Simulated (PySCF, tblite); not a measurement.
# C2H7ClOSi: deprotonation, NMR shifts

Wanted: deprotonation, NMR shifts for C2H7ClOSi (`CO[Si@@H](C)Cl`).

Programs: tblite 0.8.0 and PySCF 2.14.0, with routines of our own; each step states its level. All values are computed. Atoms count from 0.

## 1. The starting structure

12 atoms, charge 0, multiplicity 1; geometry from: start built from the parent or by distance geometry.

## 2. Optimising the geometry with GFN2-xTB

What the job is given:

```
{"job": {"kind": "relax", "xc": "GFN2-xTB", "basis": "xTB"}, "charge": 0, "multiplicity": 1}
C      1.946000     0.510200    -0.803000
O      0.577900     0.071600    -0.914000
Si    -0.266800    -0.154500     0.512900
C     -2.097700    -0.326200     0.212000
Cl     0.449900    -1.846900     1.402600
H      1.975200     1.496100    -0.322100
H      2.324000     0.626600    -1.824700
H      2.572200    -0.196100    -0.261600
H      0.004600     0.974300     1.430700
H     -2.636800    -0.507700     1.180000
H     -2.317200    -1.194700    -0.429600
H     -2.528900     0.545800    -0.235300
```

Command:

```bash
OMP_NUM_THREADS=1 python redox_run.py task.json out
```

This one command runs all jobs of the session in turn.

Standard output:

```text
step      E/eV     max force
  0    -497.26864    1.494
  1    -497.34124    0.840
  2    -497.35853    0.364
  3    -497.36817    0.336
  4    -497.37427    0.199
  5    -497.37865    0.181
  6    -497.38427    0.203
  7    -497.39016    0.246
  8    -497.39569    0.202
  9    -497.40035    0.187
 10    -497.40440    0.181
 11    -497.40888    0.210
 12    -497.41581    0.287
 13    -497.42667    0.355
 14    -497.43905    0.275
 15    -497.44729    0.260
 16    -497.45504    0.200
 17    -497.46025    0.146
 18    -497.46234    0.112
 19    -497.46352    0.094
 20    -497.46455    0.074
 21    -497.46550    0.086
 22    -497.46630    0.078
 23    -497.46692    0.059
 24    -497.46744    0.068
 25    -497.46793    0.068
 26    -497.46831    0.050
 27    -497.46851    0.035
 28    -497.46862    0.023
 29    -497.46872    0.030
 30    -497.46884    0.035
 31    -497.46898    0.037
 32    -497.46914    0.042
 33    -497.46930    0.036
 34    -497.46947    0.034
 35    -497.46962    0.034
 36    -497.46975    0.031
 37    -497.46987    0.028
 38    -497.46999    0.028
 39    -497.47010    0.028
 40    -497.47019    0.025
 41    -497.47025    0.021
 42    -497.47032    0.020
 43    -497.47041    0.028
 44    -497.47051    0.029
 45    -497.47061    0.029
 46    -497.47071    0.032
 47    -497.47082    0.029
 48    -497.47097    0.040
 49    -497.47112    0.039
 50    -497.47123    0.025
 51    -497.47129    0.024
 52    -497.47135    0.022
 53    -497.47141    0.034
 54    -497.47148    0.032
 55    -497.47153    0.018
 56    -497.47157    0.017
 57    -497.47160    0.019
 58    -497.47164    0.026
 59    -497.47167    0.020
 60    -497.47168    0.008
```

Along the way: (not every step is listed)

```
step  energy from step 0 (eV)  largest force (eV/Å)
   0                   0.0000                1.4940
   1                  -0.0726                0.8400
   2                  -0.0899                0.3642
   3                  -0.0995                0.3361
   4                  -0.1056                0.1985
   5                  -0.1100                0.1807
   6                  -0.1156                0.2029
   7                  -0.1215                0.2461
   8                  -0.1270                0.2019
  12                  -0.1472                0.2870
  16                  -0.1864                0.2001
  20                  -0.1959                0.0737
  24                  -0.1988                0.0676
  28                  -0.2000                0.0229
  32                  -0.2005                0.0416
  36                  -0.2011                0.0310
  40                  -0.2015                0.0245
  44                  -0.2019                0.0289
  48                  -0.2023                0.0403
  52                  -0.2027                0.0221
  55                  -0.2029                0.0177
  56                  -0.2029                0.0168
  57                  -0.2030                0.0192
  58                  -0.2030                0.0260
  59                  -0.2030                0.0195
  60                  -0.2030                0.0082
```

Close pairs (by a distance rule), those that changed most:

| bond | before (Å) | after (Å) | change (Å) |
| --- | --- | --- | --- |
| O1–Si2 | 1.674 | 1.619 | -0.054 |
| C0–O1 | 1.441 | 1.400 | -0.041 |
| C3–H9 | 1.123 | 1.085 | -0.038 |
| Si2–C3 | 1.863 | 1.887 | +0.024 |
| Si2–H8 | 1.480 | 1.463 | -0.017 |
| C3–H10 | 1.102 | 1.086 | -0.015 |
| C3–H11 | 1.071 | 1.085 | +0.014 |
| Si2–Cl4 | 2.042 | 2.029 | -0.013 |

The final coordinates are the input of the step that follows.

## 3. Infrared spectrum with GFN2-xTB

What the job is given:

```
{"job": {"kind": "ir", "xc": "GFN2-xTB", "basis": "xTB"}, "charge": 0, "multiplicity": 1}
C      1.886346     0.500439    -0.860186
O      0.513168     0.362382    -0.624405
Si    -0.269434    -0.069416     0.725576
C     -2.043784    -0.354295     0.148776
Cl     0.561623    -1.763171     1.471555
H      2.248534     1.443507    -0.445304
H      2.042434     0.496350    -1.939117
H      2.445208    -0.321879    -0.408470
H     -0.142484     0.936911     1.779762
H     -2.686674    -0.579218     0.993412
H     -2.114487    -1.181796    -0.551608
H     -2.438053     0.528814    -0.342045
```

Standard output:

```text
mode    cm-1     km/mol
  1      77.4      3.94
  2      86.1      0.84
  3     103.7      0.12
  4     135.9      3.87
  5     156.8      1.65
  6     246.5     24.97
  7     297.8     14.58
  8     466.8     53.82
  9     655.9    113.11
 10     676.7    130.54
 11     738.1     86.16
 12     791.2     82.19
 13     832.4    172.42
 14     860.9    160.97
 15    1128.9      1.20
 16    1131.3    102.11
 17    1155.4    128.22
 18    1377.8     21.82
 19    1413.9      3.82
 20    1474.7      1.59
 21    1477.4      4.88
 22    1480.9      1.77
 23    1481.4      1.11
 24    2242.9    226.45
 25    2959.6     31.01
 26    2969.1     30.84
 27    2996.8     21.78
 28    3037.8     17.02
 29    3056.3     27.48
 30    3060.2      9.10
ZPE 230.701  H(298)-E 254.791  G(298)-E 144.650 kJ/mol  S 369.41 J/(mol K)
```

Which atoms move in the most intense modes:

```csv
cm⁻¹,km/mol,atoms
656,113.1,H8 84 %
677,130.5,H8 84 %
738,86.2,"O1 28 %, Si2 24 %, C0 15 %"
832,172.4,"H10 35 %, H11 33 %, C3 16 %"
861,161.0,"H9 36 %, Si2 19 %, C3 15 %"
1131,102.1,"C0 30 %, O1 29 %, H6 18 %, H7 18 %"
1155,128.2,"O1 37 %, C0 23 %, H6 21 %, H7 13 %"
2243,226.4,H8 97 %
```

## 4. Optimising the geometry at PBE0-D3(BJ)/ma-def2-SVP

The job, as its differences from that of step 3:

```diff
@@ -1,2 +1,2 @@
-{"job": {"kind": "ir", "xc": "GFN2-xTB", "basis": "xTB"}, "charge": 0, "multiplicity": 1}
+{"job": {"xc": "PBE0", "basis": "ma-def2-SVP", "d3": "d3bj", "grid": 1, "kind": "geom"}, "charge": 0, "multiplicity": 1}
 C      1.886346     0.500439    -0.860186
```

Standard output:

```text
step   0  E = -904.64837390  max force = 0.035558
step   1  E = -904.65232511  max force = 0.006230
step   2  E = -904.65286414  max force = 0.002957
step   3  E = -904.65297194  max force = 0.001143
step   4  E = -904.65302701  max force = 0.000959
step   5  E = -904.65306144  max force = 0.000847
step   6  E = -904.65307809  max force = 0.000185
step   7  E = -904.65308474  max force = 0.000255
optimisation converged
```

It took 2.3 min on 1 thread of Intel Xeon at 2.50GHz, shared host; peak memory 0.5 GiB.

The steps of the relaxation:

```csv
step,energy from step 0 (eV),largest force component (eV/Å)
0,0.0000,1.8285
1,-0.1075,0.3204
2,-0.1222,0.1521
3,-0.1251,0.0588
4,-0.1266,0.0493
5,-0.1276,0.0436
6,-0.1280,0.0095
7,-0.1282,0.0131
```

Distances of close pairs at the start and the end, largest changes first:

| bond | before (Å) | after (Å) | change (Å) |
| --- | --- | --- | --- |
| Si2–Cl4 | 2.029 | 2.092 | +0.063 |
| Si2–C3 | 1.887 | 1.849 | -0.038 |
| O1–Si2 | 1.619 | 1.655 | +0.036 |
| Si2–H8 | 1.463 | 1.490 | +0.027 |
| C3–H11 | 1.085 | 1.101 | +0.016 |
| C3–H9 | 1.085 | 1.100 | +0.015 |
| C3–H10 | 1.086 | 1.100 | +0.014 |
| C0–H5 | 1.092 | 1.105 | +0.013 |

The next job starts from the end point, and lists it.

```csv
at the end point,value
point group (found at 0.08 Å tolerance),C1
"rotational constants (GHz, main isotopes)","3.411, 2.555, 1.593"
dipole moment (D),1.57
```

## 5. Single point (C₂H₇ClOSi): PBE0-D3(BJ)/ma-def2-TZVP

Geometry: PBE0-D3(BJ)/ma-def2-SVP.

What the job is given:

```
{"job": {"kind": "sp", "xc": "PBE0", "basis": "ma-def2-TZVP", "d3": "d3bj", "grid": 2}, "charge": 0, "multiplicity": 1}
C      1.892797     0.576903    -0.839487
O      0.524496     0.270940    -0.749427
Si    -0.318991    -0.050857     0.637200
C     -2.050583    -0.494917     0.164002
Cl     0.588299    -1.665516     1.609562
H      2.152297     1.469918    -0.243188
H      2.133314     0.781709    -1.892644
H      2.515482    -0.266804    -0.495905
H     -0.207084     1.086812     1.592740
H     -2.640719    -0.761545     1.053460
H     -2.043796    -1.354401    -0.522703
H     -2.537290     0.353451    -0.341353
```

Standard output:

```text
coarse grid: 10848 points
cycle   1  E = -904.9956906270  dE =  3.079e-01  |g| = 7.069e-01  |ddm| = 2.398e+00
cycle   2  E = -904.8535043415  dE =  1.422e-01  |g| = 1.124e+00  |ddm| = 1.159e+00
cycle   3  E = -905.0875406720  dE = -2.340e-01  |g| = 1.286e-01  |ddm| = 8.031e-01
cycle   4  E = -905.0907042618  dE = -3.164e-03  |g| = 4.098e-02  |ddm| = 1.121e-01
cycle   5  E = -905.0910589175  dE = -3.547e-04  |g| = 6.178e-03  |ddm| = 3.295e-02
cycle   6  E = -905.0910676728  dE = -8.755e-06  |g| = 2.321e-03  |ddm| = 7.510e-03
final grid: 94904 points
cycle   7  E = -905.0860366930  dE = -3.576e-05  |g| = 1.016e-02  |ddm| = 3.918e-02
cycle   8  E = -905.0860189908  dE =  1.770e-05  |g| = 1.410e-02  |ddm| = 1.211e-02
cycle   9  E = -905.0860561538  dE = -3.716e-05  |g| = 1.684e-03  |ddm| = 7.609e-03
cycle  10  E = -905.0860567082  dE = -5.544e-07  |g| = 1.669e-04  |ddm| = 1.115e-03
cycle  11  E = -905.0860567143  dE = -6.081e-09  |g| = 4.165e-05  |ddm| = 1.431e-04
converged SCF energy = -905.0860567143
```

Wall time 28 s (1 thread of Intel Xeon at 2.50GHz, shared host); peak memory 0.69 GiB.

## 6. Relaxing the molecule with GFN2-xTB

This step treats C₂H₆ClOSi−, `CO[Si-](C)Cl`.

What the job is given:

```
{"job": {"kind": "relax", "xc": "GFN2-xTB", "basis": "xTB"}, "charge": -1, "multiplicity": 1}
C      1.909000     0.570800    -0.844800
O      0.513800     0.279600    -0.772400
Si    -0.301500    -0.058500     0.640400
C     -2.053100    -0.480300     0.143400
Cl     0.585100    -1.669400     1.620900
H      2.141300     1.468200    -0.252000
H      2.133700     0.787500    -1.903700
H      2.526900    -0.257800    -0.490900
H     -2.631700    -0.768400     1.052200
H     -2.053200    -1.357100    -0.517400
H     -2.544200     0.349500    -0.348200
```

Standard output:

```text
step      E/eV     max force
  0    -487.07841    3.362
  1    -487.34114    2.403
  2    -487.52362    1.245
  3    -487.60259    0.949
  4    -487.63338    0.500
  5    -487.64555    0.316
  6    -487.65412    0.321
  7    -487.66016    0.289
  8    -487.66906    0.322
  9    -487.67812    0.392
 10    -487.68696    0.365
 11    -487.69205    0.206
 12    -487.69467    0.116
 13    -487.69663    0.102
 14    -487.69830    0.130
 15    -487.69965    0.109
 16    -487.70063    0.079
 17    -487.70149    0.084
 18    -487.70260    0.109
 19    -487.70398    0.120
 20    -487.70509    0.093
 21    -487.70572    0.072
 22    -487.70620    0.064
 23    -487.70673    0.064
 24    -487.70747    0.078
 25    -487.70839    0.080
 26    -487.70942    0.100
 27    -487.71052    0.109
 28    -487.71163    0.088
 29    -487.71255    0.084
 30    -487.71316    0.056
 31    -487.71349    0.051
 32    -487.71372    0.047
 33    -487.71402    0.062
 34    -487.71442    0.077
 35    -487.71483    0.061
 36    -487.71516    0.051
 37    -487.71539    0.041
 38    -487.71563    0.046
 39    -487.71589    0.055
 40    -487.71611    0.042
 41    -487.71631    0.046
 42    -487.71659    0.048
 43    -487.71704    0.061
 44    -487.71760    0.070
 45    -487.71804    0.047
 46    -487.71826    0.042
 47    -487.71839    0.033
 48    -487.71853    0.031
 49    -487.71864    0.030
 50    -487.71871    0.023
 51    -487.71876    0.028
 52    -487.71883    0.028
 53    -487.71893    0.026
 54    -487.71901    0.017
 55    -487.71905    0.014
 56    -487.71906    0.013
 57    -487.71908    0.011
 58    -487.71910    0.011
 59    -487.71913    0.017
 60    -487.71916    0.021
 61    -487.71920    0.021
 62    -487.71926    0.030
 63    -487.71934    0.031
 64    -487.71942    0.023
 65    -487.71949    0.026
 66    -487.71954    0.021
 67    -487.71958    0.014
 68    -487.71960    0.010
 69    -487.71961    0.009
```

Relaxation path: (not every step is listed)

| step | energy from step 0 (eV) | largest force (eV/Å) |
| --- | --- | --- |
| 0 | 0.0000 | 3.3625 |
| 1 | -0.2627 | 2.4031 |
| 2 | -0.4452 | 1.2445 |
| 3 | -0.5242 | 0.9491 |
| 4 | -0.5550 | 0.5005 |
| 5 | -0.5671 | 0.3162 |
| 6 | -0.5757 | 0.3208 |
| 7 | -0.5817 | 0.2889 |
| 8 | -0.5906 | 0.3223 |
| 13 | -0.6182 | 0.1023 |
| 18 | -0.6242 | 0.1086 |
| 23 | -0.6283 | 0.0644 |
| 28 | -0.6332 | 0.0877 |
| 33 | -0.6356 | 0.0619 |
| 38 | -0.6372 | 0.0464 |
| 43 | -0.6386 | 0.0609 |
| 48 | -0.6401 | 0.0311 |
| 53 | -0.6405 | 0.0259 |
| 58 | -0.6407 | 0.0115 |
| 63 | -0.6409 | 0.0308 |
| 64 | -0.6410 | 0.0234 |
| 65 | -0.6411 | 0.0264 |
| 66 | -0.6411 | 0.0211 |
| 67 | -0.6412 | 0.0140 |
| 68 | -0.6412 | 0.0100 |
| 69 | -0.6412 | 0.0093 |

Close pairs (by a distance rule), those that changed most:

```
   bond  before (Å)  after (Å)  change (Å)
Si2–Cl4       2.084      2.374      +0.290
  C0–O1       1.427      1.367      -0.060
 Si2–C3       1.869      1.917      +0.048
 O1–Si2       1.666      1.700      +0.034
  C3–H8       1.115      1.091      -0.025
 C3–H10       1.082      1.092      +0.010
  C0–H6       1.104      1.098      -0.006
  C3–H9       1.098      1.092      -0.006
```

The final coordinates are the input of the step that follows.

## 7. Harmonic vibrations with GFN2-xTB

What the job is given:

```
{"job": {"kind": "ir", "xc": "GFN2-xTB", "basis": "xTB"}, "charge": -1, "multiplicity": 1}
C      1.795852     0.532734    -0.812946
O      0.436453     0.404511    -0.743369
Si    -0.320260     0.269247     0.772958
C     -1.971448    -0.467316     0.136931
Cl     0.715362    -1.768188     1.413259
H      2.139244     1.468690    -0.342944
H      2.107036     0.538874    -1.865654
H      2.300509    -0.296941    -0.301364
H     -2.543881    -0.848489     0.983301
H     -1.855293    -1.280886    -0.581960
H     -2.577419     0.311986    -0.330622
```

Standard output:

```text
mode    cm-1     km/mol
  1      87.1      1.12
  2      92.8      2.65
  3     128.1      8.69
  4     138.8      9.02
  5     149.1      4.59
  6     189.0     50.45
  7     254.0     52.47
  8     310.1     18.67
  9     604.9    154.43
 10     689.5     72.19
 11     774.4     52.67
 12     810.6     70.07
 13    1133.2    150.69
 14    1165.4      9.52
 15    1178.4     30.85
 16    1370.4      0.40
 17    1435.4      2.79
 18    1504.4      5.83
 19    1510.6      1.04
 20    1519.4      0.66
 21    1535.8      4.95
 22    2826.5    124.87
 23    2888.3     92.71
 24    2911.8    101.66
 25    2951.0     77.08
 26    2956.5    112.59
 27    2989.7     65.95
ZPE 203.994  H(298)-E 228.333  G(298)-E 117.286 kJ/mol  S 372.45 J/(mol K)
```

Which atoms move in the most intense modes:

```
cm⁻¹  km/mol              atoms
 605   154.4  O1 46 %, Si2 34 %
 690    72.2  C3 48 %, Si2 37 %
1133   150.7   O1 44 %, C0 43 %
2826   124.9            H5 87 %
2888    92.7   H6 50 %, H7 42 %
2912   101.7   H7 49 %, H6 42 %
2951    77.1            H9 90 %
2956   112.6           H10 85 %
```

## 8. Geometry optimisation at PBE0-D3(BJ)/ma-def2-SVP

This step treats C₂H₆ClOSi−, `CO[Si-](C)Cl`.

The job, as its differences from that of step 7:

```diff
@@ -1,2 +1,2 @@
-{"job": {"kind": "ir", "xc": "GFN2-xTB", "basis": "xTB"}, "charge": -1, "multiplicity": 1}
+{"job": {"xc": "PBE0", "basis": "ma-def2-SVP", "d3": "d3bj", "grid": 1, "kind": "geom"}, "charge": -1, "multiplicity": 1}
 C      1.795852     0.532734    -0.812946
```

Standard output:

```text
step   0  E = -904.06343235  max force = 0.021134
step   1  E = -904.06633112  max force = 0.004496
step   2  E = -904.06699852  max force = 0.003169
step   3  E = -904.06723033  max force = 0.001626
step   4  E = -904.06730566  max force = 0.000712
step   5  E = -904.06733421  max force = 0.001778
step   6  E = -904.06738484  max force = 0.001296
step   7  E = -904.06739807  max force = 0.000258
optimisation converged
```

Run time: 1.8 min. Hardware: 1 thread of Intel Xeon at 2.50GHz, shared host; peak memory 0.56 GiB.

Along the way:

```csv
step,energy from step 0 (eV),largest force component (eV/Å)
0,0.0000,1.0868
1,-0.0789,0.2312
2,-0.0970,0.1630
3,-0.1033,0.0836
4,-0.1054,0.0366
5,-0.1062,0.0914
6,-0.1076,0.0666
7,-0.1079,0.0133
```

Close pairs (by a distance rule), those that changed most:

```csv
bond,before (Å),after (Å),change (Å)
Si2–Cl4,2.374,2.304,-0.070
O1–Si2,1.700,1.752,+0.052
C0–O1,1.367,1.384,+0.017
Si2–C3,1.917,1.930,+0.014
C3–H10,1.092,1.105,+0.013
C3–H8,1.091,1.103,+0.013
C0–H7,1.098,1.110,+0.012
C3–H9,1.092,1.103,+0.012
```

The final coordinates are the input of the step that follows.

```
                         at the end point                value
  point group (found at 0.08 Å tolerance)                   C1
rotational constants (GHz, main isotopes)  3.432, 2.421, 1.617
```

## 9. Single point (C₂H₆ClOSi−, CO[Si-](C)Cl): PBE0-D3(BJ)/ma-def2-TZVP

Geometry: PBE0-D3(BJ)/ma-def2-SVP.

What the job is given:

```
{"job": {"kind": "sp", "xc": "PBE0", "basis": "ma-def2-TZVP", "d3": "d3bj", "grid": 2}, "charge": -1, "multiplicity": 1}
C      1.868619     0.450311    -0.823472
O      0.508019     0.210509    -0.742536
Si    -0.299642     0.236102     0.812469
C     -2.002842    -0.357446     0.125179
Cl     0.370470    -1.841688     1.547736
H      2.202570     1.247143    -0.122325
H      2.135674     0.770823    -1.849406
H      2.464090    -0.456391    -0.588909
H     -2.668741    -0.650735     0.954611
H     -1.886129    -1.215243    -0.558958
H     -2.484142     0.472758    -0.422972
```

Standard output:

```text
coarse grid: 10232 points
cycle   1  E = -904.3456826839  dE =  1.304e-01  |g| = 8.089e-01  |ddm| = 2.364e+00
cycle   2  E = -904.0369517243  dE =  3.087e-01  |g| = 1.480e+00  |ddm| = 2.740e+00
cycle   3  E = -904.4890546042  dE = -4.521e-01  |g| = 1.846e-01  |ddm| = 2.005e+00
cycle   4  E = -904.4959012870  dE = -6.847e-03  |g| = 6.935e-02  |ddm| = 2.207e-01
cycle   5  E = -904.4969511362  dE = -1.050e-03  |g| = 9.681e-03  |ddm| = 7.797e-02
cycle   6  E = -904.4969729142  dE = -2.178e-05  |g| = 4.972e-03  |ddm| = 2.191e-02
cycle   7  E = -904.4969788341  dE = -5.920e-06  |g| = 7.722e-04  |ddm| = 5.631e-03
final grid: 89528 points
cycle   8  E = -904.4914422867  dE = -3.490e-05  |g| = 9.288e-03  |ddm| = 4.604e-02
cycle   9  E = -904.4914249746  dE =  1.731e-05  |g| = 1.337e-02  |ddm| = 1.290e-02
cycle  10  E = -904.4914577468  dE = -3.277e-05  |g| = 1.779e-03  |ddm| = 8.147e-03
cycle  11  E = -904.4914583896  dE = -6.428e-07  |g| = 1.926e-04  |ddm| = 1.598e-03
cycle  12  E = -904.4914583980  dE = -8.406e-09  |g| = 5.761e-05  |ddm| = 2.136e-04
converged SCF energy = -904.4914583980
```

Run time: 24 s. Hardware: 1 thread of Intel Xeon at 2.50GHz, shared host; peak memory 0.68 GiB.

## 10. Optimising the geometry with GFN2-xTB

This step treats C₂H₆ClOSi−, `[CH2-][Si@@H](Cl)OC`.

What the job is given:

```
{"job": {"kind": "relax", "xc": "GFN2-xTB", "basis": "xTB"}, "charge": -1, "multiplicity": 1}
C      1.909000     0.570800    -0.844800
O      0.513800     0.279600    -0.772400
Si    -0.301500    -0.058500     0.640400
C     -2.053100    -0.480300     0.143400
Cl     0.585100    -1.669400     1.620900
H      2.141300     1.468200    -0.252000
H      2.133700     0.787500    -1.903700
H      2.526900    -0.257800    -0.490900
H     -0.198100     1.080000     1.591500
H     -2.053200    -1.357100    -0.517400
H     -2.544200     0.349500    -0.348200
```

Standard output:

```text
step      E/eV     max force
  0    -486.97316    3.434
  1    -487.16935    1.192
  2    -487.21291    0.841
  3    -487.24166    0.522
  4    -487.26521    0.416
  5    -487.28084    0.432
  6    -487.30152    0.399
  7    -487.31898    0.332
  8    -487.33428    0.351
  9    -487.34550    0.283
 10    -487.35496    0.301
 11    -487.36353    0.311
 12    -487.37225    0.253
 13    -487.38154    0.254
 14    -487.39124    0.299
 15    -487.40162    0.322
 16    -487.41074    0.279
 17    -487.41704    0.227
 18    -487.42218    0.216
 19    -487.42752    0.226
 20    -487.43338    0.230
 21    -487.43900    0.194
 22    -487.44304    0.152
 23    -487.44586    0.136
 24    -487.44867    0.180
 25    -487.45123    0.157
 26    -487.45310    0.102
 27    -487.45448    0.100
 28    -487.45572    0.095
 29    -487.45729    0.116
 30    -487.45925    0.128
 31    -487.46107    0.112
 32    -487.46230    0.100
 33    -487.46314    0.084
 34    -487.46381    0.065
 35    -487.46428    0.053
 36    -487.46456    0.049
 37    -487.46470    0.039
 38    -487.46482    0.033
 39    -487.46493    0.027
 40    -487.46499    0.015
 41    -487.46501    0.009
```

The steps of the relaxation: (not every step is listed)

```csv
step,energy from step 0 (eV),largest force (eV/Å)
0,0.0000,3.4338
1,-0.1962,1.1918
2,-0.2398,0.8409
3,-0.2685,0.5220
4,-0.2921,0.4162
5,-0.3077,0.4316
6,-0.3284,0.3992
7,-0.3458,0.3320
8,-0.3611,0.3506
10,-0.3818,0.3010
12,-0.3991,0.2527
14,-0.4181,0.2993
16,-0.4376,0.2794
18,-0.4490,0.2164
20,-0.4602,0.2301
22,-0.4699,0.1523
24,-0.4755,0.1800
26,-0.4799,0.1024
28,-0.4826,0.0953
30,-0.4861,0.1279
32,-0.4891,0.1001
34,-0.4907,0.0651
36,-0.4914,0.0489
37,-0.4915,0.0394
38,-0.4917,0.0334
39,-0.4918,0.0269
40,-0.4918,0.0150
41,-0.4918,0.0093
```

Distances of close pairs at the start and the end, largest changes first:

```csv
bond,before (Å),after (Å),change (Å)
Si2–C3,1.869,1.782,-0.087
Si2–Cl4,2.084,2.160,+0.076
C0–O1,1.427,1.386,-0.041
O1–Si2,1.666,1.686,+0.021
C3–H9,1.098,1.088,-0.010
C0–H6,1.104,1.096,-0.008
C3–H10,1.082,1.090,+0.008
C0–H7,1.093,1.097,+0.004
```

The next job starts from the end point, and lists it.

(Continued in part 2 of 3.)
